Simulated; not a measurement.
# Ga2P2H: the cost of one run

Method: DFT PBE+D3(BJ), scalar-relativistic, plane waves, PAW.

24 further runs of the same task are left out: 24 set aside as unsound or not needed.

### Step 1. The structure to begin with

It takes space group Cm (No. 8, monoclinic). Conventional cell: a = 13.445 Å, b = 7.762 Å, c = 18.397 Å, α = 90.00°, β = 90.00°, γ = 90.00°. Ga (site symmetry m) is surrounded by 3 P at 2.28 Å. Ga (site symmetry 1) is surrounded by 3 P at 2.28 Å. Ga (site symmetry m) has 2 H at 1.26 Å as nearest neighbours. P (site symmetry m) has 3 Ga at 2.28 Å as nearest neighbours. P (site symmetry 1) has 3 Ga at 2.28 Å as nearest neighbours. P (site symmetry m) is surrounded by 2 H at 1.45 Å. H (site symmetry 1) is surrounded by 1 H at 0.75 Å.

Coordinates:

```
CELL_PARAMETERS angstrom
7.76242 0.00000 0.00000
-3.88121 6.72245 0.00000
0.00000 0.00000 18.39681
ATOMIC_POSITIONS crystal
Ga 0.16667 0.33333 0.23900
Ga 0.16667 0.83333 0.23900
Ga 0.66667 0.33333 0.23900
Ga 0.66667 0.83333 0.23900
P 0.33333 0.16667 0.21743
P 0.33333 0.66667 0.21743
P 0.83333 0.16667 0.21743
P 0.83333 0.66667 0.21743
H 0.79831 0.79831 0.26346
H 0.70169 0.70169 0.26346
```

This is the geometry of the first run shown, built on a cell relaxed beforehand with the same method.

### Step 2. What is varied

Atoms count from 1 in the order of the input.

H2 lies flat over one site of a rigid substrate while its bond length and height are varied.

The axes are (1) distance H9-H10: 8 values from 0.650 to 2.650 Å; (2) height of the H2 axis above the plane of Ga1: 9 values from 0.45 to 3.60 Å.

Nothing else is relaxed. Points are written as (first, second).

### Step 3. Grid point (0.750 Å, 0.45 Å)

The cell repeats along c, and a dipole correction in the vacuum removes the field between the copies.

The input, input.yaml:

```yaml
crystal:
  lattice:
    - [7.762415774, 0.0, 0.0]
    - [-3.881207887, 6.722449255, 0.0]
    - [0.0, 0.0, 18.3968054408]
  atoms:
    - { symbol: Ga, position: [0.1666666667, 0.3333333333, 0.2389983117] }
    - { symbol: Ga, position: [0.1666666667, 0.8333333333, 0.2389983117] }
    - { symbol: Ga, position: [0.6666666667, 0.3333333333, 0.2389983117] }
    - { symbol: Ga, position: [0.6666666667, 0.8333333333, 0.2389983117] }
    - { symbol: P, position: [0.3333333333, 0.1666666667, 0.2174290538] }
    - { symbol: P, position: [0.3333333333, 0.6666666667, 0.2174290538] }
    - { symbol: P, position: [0.8333333333, 0.1666666667, 0.2174290538] }
    - { symbol: P, position: [0.8333333333, 0.6666666667, 0.2174290538] }
    - { symbol: H, position: [0.7983097669, 0.798309639, 0.2634590802] }
    - { symbol: H, position: [0.7016902331, 0.701690361, 0.2634590802] }
basis:
  ecutwfc: 420
kpoints:
  mp_grid: { grid: [6, 6, 1] }
hamiltonian:
  xc: pbe
  pseudopotentials: { kind: paw, paw: { folder: soft_1 } }
  dispersion: d3bj
scf:
  occupations: { method: gaussian, width: 0.05 }
output:
  forces: true
  eigenvalues: true
efield:
  axis: 3
  dipole_correction: true
  ramp_width: 0.04
```

Started as:

```console
> dft run input.yaml --threads 1 --pin off --max-ram 3072MiB --backend cpu --events-out ev --progress --plain --runs-dir out
```

**Question.** How long does this run take on 1 thread of AMD EPYC 9R45 (Zen 5), shared host, and how much memory does it need?

About 16 s, with a peak of 1 GiB.
